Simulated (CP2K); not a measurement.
**CH6O2Sn (SMILES O[CH2][SnH2][OH]) at AM1**

Aim: the vertical electron affinity of CH6O2Sn at AM1, from 2 runs. 

The calculation is run with CP2K 2026.2.

3 further runs of the same task are left out: 1 that didn't finish, 2 set aside as unsound or not needed.

**1. The structure to begin with**

The species is CH6O2Sn (10 atoms), meant as a singlet with charge 0. SMILES: `O[CH2][SnH2][OH]`. Geometry: a GFN2-xTB relaxation, a rough one for these elements and not checked as a minimum. This is one conformer, not always the lowest.

Bond lengths: O1–C2 1.406 Å, C2–Sn3 2.189 Å, Sn3–O4 1.963 Å, O1–H5 0.962 Å, C2–H6 1.095 Å, C2–H7 1.096 Å, Sn3–H8 1.691 Å, Sn3–H9 1.668 Å, O4–H10 0.955 Å. Some angles: O1–C2–Sn3 108.0°, C2–Sn3–O4 107.1°, O1–C2–H6 111.5°, O1–C2–H7 111.3°, Sn3–C2–H6 108.3°, Sn3–C2–H7 109.5°, C2–O1–H5 109.0°, C2–Sn3–H8 114.4°, C2–Sn3–H9 115.5°, O4–Sn3–H8 108.4°.

**2. Energy and forces at AM1**

qs.inp reads:

```
&GLOBAL
 PROJECT qs
 RUN_TYPE ENERGY_FORCE
 PRINT_LEVEL MEDIUM
&END

&FORCE_EVAL
 METHOD QS
 &DFT
  # Quickstep
  &QS
   METHOD AM1
   EPS_DEFAULT 1.0E-10
   &SE
    &COULOMB
     CUTOFF [angstrom] 50
     RC_RANGE [angstrom] 0
    &END
    &EXCHANGE
     CUTOFF [angstrom] 50
     RC_RANGE [angstrom] 0
    &END
   &END
  &END
  # cluster boundary conditions
  &POISSON
   PERIODIC NONE
   POISSON_SOLVER ANALYTIC
  &END
  # self-consistent field
  &SCF
   SCF_GUESS ATOMIC
   EPS_SCF 1.0E-07
   MAX_SCF 150
   ADDED_MOS 2
   &DIAGONALIZATION
    ALGORITHM STANDARD
   &END
   &MIXING
    METHOD DIRECT_P_MIXING
    ALPHA 0.4
   &END
  &END
  &PRINT
   &MOMENTS
    PERIODIC F
    REFERENCE COM
    MAX_MOMENT 1
   &END
   &MO ON
    ENERGIES T
    OCCUPATION_NUMBERS T
    NDIGITS 6
    &EACH
     QS_SCF 0
    &END
    ADD_LAST NUMERIC
   &END
   &HIRSHFELD OFF
   &END
  &END
 &END
 &SUBSYS
  &CELL
   ABC 13.3 12.1 11.7
   PERIODIC NONE
  &END
  &COORD
   SCALED T
   O    0.34104925   0.55880083   0.45031581
   C    0.44234248   0.58710000   0.43230556
   Sn   0.53586654   0.46246281   0.51655855
   O    0.67665602   0.50282314   0.48816709
   H    0.29895827   0.61415620   0.41568846
   H    0.46024624   0.66796198   0.46915000
   H    0.46038008   0.58959339   0.34090470
   H    0.51741842   0.33203802   0.46907051
   H    0.53455526   0.46513388   0.65909530
   H    0.70104173   0.49968926   0.41148419
  &END
 &END
 &PRINT
  &FORCES ON
  &END
 &END
&END
```

Launch:

```bash
$ OMP_NUM_THREADS=1 cp2k.psmp qs.inp > qs.out
```

The program printed:

```text
CP2K| version string:                                       CP2K version 2026.2
 CP2K| Input file name                                                    qs.inp

 GLOBAL| Basis set file name                                           BASIS_SET
 GLOBAL| Potential file name                                           POTENTIAL
 GLOBAL| Coordinate file name                                      __STD_INPUT__
 GLOBAL| Method name                                                        CP2K
 GLOBAL| Project name                                                         qs
 GLOBAL| Run type                                                   ENERGY_FORCE
 GLOBAL| FFT library                                                       FFTW3
 GLOBAL| Diagonalization library                                       ScaLAPACK
 GLOBAL| Global print level                                               MEDIUM
 GLOBAL| Total number of message passing processes                             1
 GLOBAL| Number of threads for this process                                    1
 GLOBAL| CPU model name                                 Intel(R) Xeon(R) 6975P-C

 CELL| Volume [angstrom^3]:                                          1882.881000
 CELL| Vector a [angstrom]:      13.300     0.000     0.000   |a| =    13.300000
 CELL| Vector b [angstrom]:       0.000    12.100     0.000   |b| =    12.100000
 CELL| Vector c [angstrom]:       0.000     0.000    11.700   |c| =    11.700000
 CELL| Angle (b,c), alpha [degree]:                                    90.000000
 CELL| Angle (a,c), beta  [degree]:                                    90.000000
 CELL| Angle (a,b), gamma [degree]:                                    90.000000
 CELL| Numerically orthorhombic:                                             YES
 CELL| Periodicity                                                          NONE

 GENERATE|  Preliminary Number of Bonds generated:                             0
 GENERATE|  Achieved consistency in connectivity generation.

                                   2008 - 2015

 SEMIEMPIRICAL|                             Coulomb Integral cutoff/taper values
 SEMIEMPIRICAL| Cutoff [a.u.]                                             94.486
 SEMIEMPIRICAL| Taper  [a.u.]                                             94.486
 SEMIEMPIRICAL| Range  [a.u.]                                              0.000

 SEMIEMPIRICAL|                            Exchange Integral cutoff/taper values
 SEMIEMPIRICAL| Cutoff [a.u.]                                             94.486
 SEMIEMPIRICAL| Taper  [a.u.]                                             94.486
 SEMIEMPIRICAL| Range  [a.u.]                                              0.000

 ATOMIC KIND INFORMATION

  1. Atomic kind: O                                     Number of atoms:       2

     Orbital Basis Set                                             Oxygen_STO-6G

       Number of orbital shell sets:                                           2
       Number of orbital shells:                                               2
       Number of primitive Cartesian functions:                               12
       Number of Cartesian basis functions:                                    4
       Number of spherical basis functions:                                    4
       Norm type:                                                              2

     AE Potential information for                                         Oxygen
       Gaussian exponent of the core charge distribution:               3.753049
       Electronic configuration (s p d ...):                       2   4   0   0

  2. Atomic kind: C                                     Number of atoms:       1

     Orbital Basis Set                                             Carbon_STO-6G

       Number of orbital shell sets:                                           2
       Number of orbital shells:                                               2
       Number of primitive Cartesian functions:                               12
       Number of Cartesian basis functions:                                    4
       Number of spherical basis functions:                                    4
       Norm type:                                                              2

     AE Potential information for                                         Carbon
       Gaussian exponent of the core charge distribution:               3.373250
       Electronic configuration (s p d ...):                       2   2   0   0

  3. Atomic kind: Sn                                    Number of atoms:       1

     Orbital Basis Set                                                Tin_STO-6G

       Number of orbital shell sets:                                           2
       Number of orbital shells:                                               2
       Number of primitive Cartesian functions:                               12
       Number of Cartesian basis functions:                                    4
       Number of spherical basis functions:                                    4
       Norm type:                                                              2

     AE Potential information for                                            Tin
       Gaussian exponent of the core charge distribution:               1.005986
       Electronic configuration (s p d ...):                       2   2   0   0

  4. Atomic kind: H                                     Number of atoms:       6

     Orbital Basis Set                                           Hydrogen_STO-6G

       Number of orbital shell sets:                                           1
       Number of orbital shells:                                               1
       Number of primitive Cartesian functions:                                6
       Number of Cartesian basis functions:                                    1
       Number of spherical basis functions:                                    1
       Norm type:                                                              2

     AE Potential information for                                       Hydrogen
       Gaussian exponent of the core charge distribution:              12.500000
       Electronic configuration (s p d ...):                       1   0   0   0

 MOLECULE KIND INFORMATION

 All atoms are their own molecule, skipping detailed information

 TOTAL NUMBERS AND MAXIMUM NUMBERS

  Total number of            - Atomic kinds:                                   4
                             - Atoms:                                         10
                             - Shell sets:                                    14
                             - Shells:                                        14
                             - Primitive Cartesian functions:                 84
                             - Cartesian basis functions:                     22
                             - Spherical basis functions:                     22

  Maximum angular momentum of the orbital basis functions:                     1

 MODULE QUICKSTEP: ATOMIC COORDINATES IN ANGSTROM

   Atom Kind Element         X             Y             Z       Z(eff)     Mass
      1    1 O     8      4.535955      6.761490      5.268695   6.0000  15.9994
      2    2 C     6      5.883155      7.103910      5.057975   4.0000  12.0107
      3    3 Sn   50      7.127025      5.595800      6.043735   4.0000 118.7100
      4    1 O     8      8.999525      6.084160      5.711555   6.0000  15.9994
      5    4 H     1      3.976145      7.431290      4.863555   1.0000   1.0079
      6    4 H     1      6.121275      8.082340      5.489055   1.0000   1.0079
      7    4 H     1      6.123055      7.134080      3.988585   1.0000   1.0079
      8    4 H     1      6.881665      4.017660      5.488125   1.0000   1.0079
      9    4 H     1      7.109585      5.628120      7.711415   1.0000   1.0079
     10    4 H     1      9.323855      6.046240      4.814365   1.0000   1.0079

 SCF PARAMETERS         Density guess:                                    ATOMIC
                        --------------------------------------------------------
                        max_scf:                                             150
                        max_scf_history:                                       0
                        max_diis:                                              4
                        --------------------------------------------------------
                        eps_scf:                                        1.00E-07
                        eps_scf_history:                                0.00E+00
                        eps_diis:                                       1.00E-01
                        eps_eigval:                                     1.00E-05
                        --------------------------------------------------------
                        level_shift [a.u.]:                             0.000000
                        added MOs                                         2    0
                        --------------------------------------------------------
                        Mixing method:                           DIRECT_P_MIXING
                        --------------------------------------------------------
                        No outer SCF

 PW_GRID| Information for grid number                                          1
 PW_GRID| Cutoff [a.u.]                                                      1.0
 PW_GRID| spherical cutoff:                                                   NO
 PW_GRID|   Bounds   1             -6       5                Points:          12
 PW_GRID|   Bounds   2             -6       5                Points:          12
 PW_GRID|   Bounds   3             -4       4                Points:           9
 PW_GRID| Volume element (a.u.^3)   9.804         Volume (a.u.^3)     12706.3110
 PW_GRID| Grid span                                                    FULLSPACE

 POISSON| Solver                                                        ANALYTIC
 POISSON| Periodicity                                                       NONE

 Extrapolation method: initial_guess

 Number of electrons:                                                         26
 Number of occupied orbitals:                                                 13
 Number of molecular orbitals:                                                15

 Number of orbital functions:                                                 22
 Number of independent orbital functions:                                     22

 SCF WAVEFUNCTION OPTIMIZATION

  Step     Update method      Time    Convergence         Total energy    Change
  ------------------------------------------------------------------------------
     1 P_Mix/Diag. 0.40E+00    0.0     0.82551447       -28.3972998247 -2.84E+01
     2 P_Mix/Diag. 0.40E+00    0.0     0.51211198       -30.3639949782 -1.97E+00
     3 P_Mix/Diag. 0.40E+00    0.0     0.32674274       -31.7880286857 -1.42E+00
     4 P_Mix/Diag. 0.40E+00    0.0     0.20716832       -32.7367405576 -9.49E-01
     5 P_Mix/Diag. 0.40E+00    0.0     0.13129592       -33.3425522157 -6.06E-01
     6 P_Mix/Diag. 0.40E+00    0.0     0.08345539       -33.7204263959 -3.78E-01
     7 DIIS/Diag.  0.86E-02    0.0     0.08442782       -33.9529336119 -2.33E-01
     8 DIIS/Diag.  0.76E-03    0.0     0.00466360       -34.3126216954 -3.60E-01
     9 DIIS/Diag.  0.35E-02    0.0     0.00351975       -34.3125772542  4.44E-05
    10 DIIS/Diag.  0.42E-02    0.0     0.00581253       -34.3125648954  1.24E-05
    11 DIIS/Diag.  0.52E-03    0.0     0.00116306       -34.3126265626 -6.17E-05
    12 DIIS/Diag.  0.40E-04    0.0     0.00011613       -34.3126278333 -1.27E-06
    13 DIIS/Diag.  0.17E-04    0.0     0.00005793       -34.3126278561 -2.28E-08
    14 DIIS/Diag.  0.51E-05    0.0     0.00001248       -34.3126278612 -5.13E-09
    15 DIIS/Diag.  0.23E-05    0.0     0.00000840       -34.3126278615 -2.55E-10
    16 DIIS/Diag.  0.75E-06    0.0     0.00000295       -34.3126278615 -4.91E-11
    17 DIIS/Diag.  0.25E-06    0.0     0.00000056       -34.3126278615 -5.14E-12
    18 DIIS/Diag.  0.16E-06    0.0     0.00000016       -34.3126278615 -4.19E-13
    19 DIIS/Diag.  0.12E-06    0.0     0.00000056       -34.3126278615 -9.95E-14
    20 DIIS/Diag.  0.35E-07    0.0     0.00000036       -34.3126278615 -1.63E-13
    21 DIIS/Diag.  0.90E-07    0.0     0.00000015       -34.3126278615  2.13E-14
    22 DIIS/Diag.  0.64E-07    0.0     0.00000008       -34.3126278615 -2.13E-14

  *** SCF run converged in    22 steps ***

  Core-core repulsion energy [eV]:                           1511.40799934944403
  Core Hamiltonian energy [eV]:                             -1521.26275215311171
  Two-electron integral energy [eV]:                        -1847.67867012779925
  Electronic energy [eV]:                                   -2445.10208721701156

  Total energy [eV]:                                         -933.69408786756719

  Atomic reference energy [eV]:                               931.34511250432854
  Heat of formation [kcal/mol]:                               -54.16866301169080

 MO| EIGENVALUES AND OCCUPATION NUMBERS
 MO|
 MO|  Index      Eigenvalue [a.u.]        Eigenvalue [eV]             Occupation
 MO|      1              -1.392112             -37.881299               2.000000
 MO|      2              -1.279515             -34.817385               2.000000
 MO|      3              -0.974896             -26.528277               2.000000
 MO|      4              -0.680505             -18.517491               2.000000
 MO|      5              -0.638447             -17.373038               2.000000
 MO|      6              -0.579872             -15.779107               2.000000
 MO|      7              -0.561915             -15.290476               2.000000
 MO|      8              -0.533070             -14.505573               2.000000
 MO|      9              -0.463063             -12.600584               2.000000
 MO|     10              -0.456081             -12.410584               2.000000
 MO|     11              -0.419422             -11.413065               2.000000
 MO|     12              -0.406885             -11.071895               2.000000
 MO|     13              -0.385183             -10.481354               2.000000
 MO|     14              -0.017802              -0.484422               0.000000
 MO|     15               0.042825               1.165336               0.000000
 MO| Sum:                                                              26.000000
 MO| E(Fermi):           -0.385183 a.u.        -10.481354 eV
 MO| Band gap:            0.367381 a.u.          9.996933 eV

 POPULATION ANALYSIS

  # Atom   Element   Kind        Atomic population                    Net charge
       1      O         1                 6.319019                     -0.319019
       4      O         1                 6.617578                     -0.617578
       2      C         2                 4.285286                     -0.285286
       3      Sn        3                 2.977601                      1.022399
       5      H         4                 0.807193                      0.192807
       6      H         4                 0.932039                      0.067961
       7      H         4                 0.939032                      0.060968
       8      H         4                 1.183068                     -0.183068
       9      H         4                 1.147054                     -0.147054
      10      H         4                 0.792131                      0.207869
 # Total charge                          26.000000                     -0.000000

 SE_DIPOLE| Dipole type                                             non-periodic
 SE_DIPOLE| Moment [a.u.]           0.39808058      -0.20485109       0.63193721
 SE_DIPOLE| Moment [Debye]          1.01181981      -0.52067949       1.60622403
 SE_DIPOLE| Derivative [a.u.]       0.00000000       0.00000000       0.00000000

 ENERGY| Total FORCE_EVAL ( QS ) energy [hartree]            -34.312627861541245

 FORCES| Atomic forces [hartree/bohr]
 FORCES|   Atom     x               y               z               |f|
 FORCES|      1  5.33790762E-04 -6.58044342E-03  3.98641039E-03   7.71223936E-03
 FORCES|      2  1.04633552E-04 -1.56340261E-02  9.82452652E-03   1.84649679E-02
 FORCES|      3 -5.15559350E-02 -2.41459824E-02  1.10968137E-02   5.80015704E-02
 FORCES|      4  5.34735831E-02  1.46231344E-02 -1.44717093E-02   5.72947687E-02
 FORCES|      5  7.83371528E-04  3.74119807E-03 -2.27109457E-03   4.44613366E-03
 FORCES|      6  2.94896788E-03  1.16996999E-02  7.78682205E-03   1.43601528E-02
 FORCES|      7  3.19967779E-03 -2.38239949E-03 -1.30609361E-02   1.36565668E-02
 FORCES|      8  6.38326926E-04  1.78646266E-02  3.91325555E-03   1.82993419E-02
 FORCES|      9 -2.74264034E-03  1.78664315E-03 -1.34813346E-02   1.38730153E-02
 FORCES|     10 -7.38377622E-03 -9.72450681E-04  6.67724644E-03   1.00025712E-02
 FORCES| Sum     2.87964097E-16  8.43075609E-16  2.70616862E-16
 FORCES| Total atomic force                                       9.31092525E-16

 MEMORY| Estimated peak process memory [MiB]                                 187

 -------------------------------------------------------------------------------
 ----                             MULTIGRID INFO                            ----
 -------------------------------------------------------------------------------
 total grid count     :          1806              cutoff [a.u.]            1.00

 -------------------------------------------------------------------------------
 -                                                                             -
 -                                T I M I N G                                  -
 -                                                                             -
 -------------------------------------------------------------------------------
 SUBROUTINE                       CALLS  ASD         SELF TIME        TOTAL TIME
                                MAXIMUM       AVERAGE  MAXIMUM  AVERAGE  MAXIMUM
 CP2K                                 1  1.0    0.003    0.003    0.033    0.033
 qs_forces                            1  2.0    0.000    0.000    0.026    0.026
 qs_energies                          1  3.0    0.000    0.000    0.025    0.025
 scf_env_do_scf                       1  4.0    0.000    0.000    0.024    0.024
 scf_env_do_scf_inner_loop           22  5.0    0.001    0.001    0.024    0.024
 qs_scf_new_mos                      22  6.0    0.000    0.000    0.017    0.017
 calculate_dm_sparse                 22  7.0    0.000    0.000    0.010    0.010
 cp_dbcsr_plus_fm_fm_t               22  8.0    0.000    0.000    0.010    0.010
 dbcsr_multiply_generic              22  9.0    0.000    0.000    0.007    0.007
 rebuild_ks_matrix                   23  6.9    0.000    0.000    0.005    0.005
 build_se_fock_matrix                23  7.9    0.000    0.000    0.005    0.005
 qs_ks_update_qs_env                 22  6.0    0.000    0.000    0.005    0.005
 make_m2s                            44 10.0    0.000    0.000    0.004    0.004
 build_fock_matrix_coulomb           23  8.9    0.001    0.001    0.004    0.004
 dbcsr_complete_redistribute         66  9.3    0.001    0.001    0.003    0.003
 -------------------------------------------------------------------------------

 -------------------------------------------------------------------------------
```

Wall time 0.89 s (1 thread of Intel Xeon 6975P-C (Granite Rapids), shared host); peak memory 0.18 GiB.

[end of part 1 of 2]
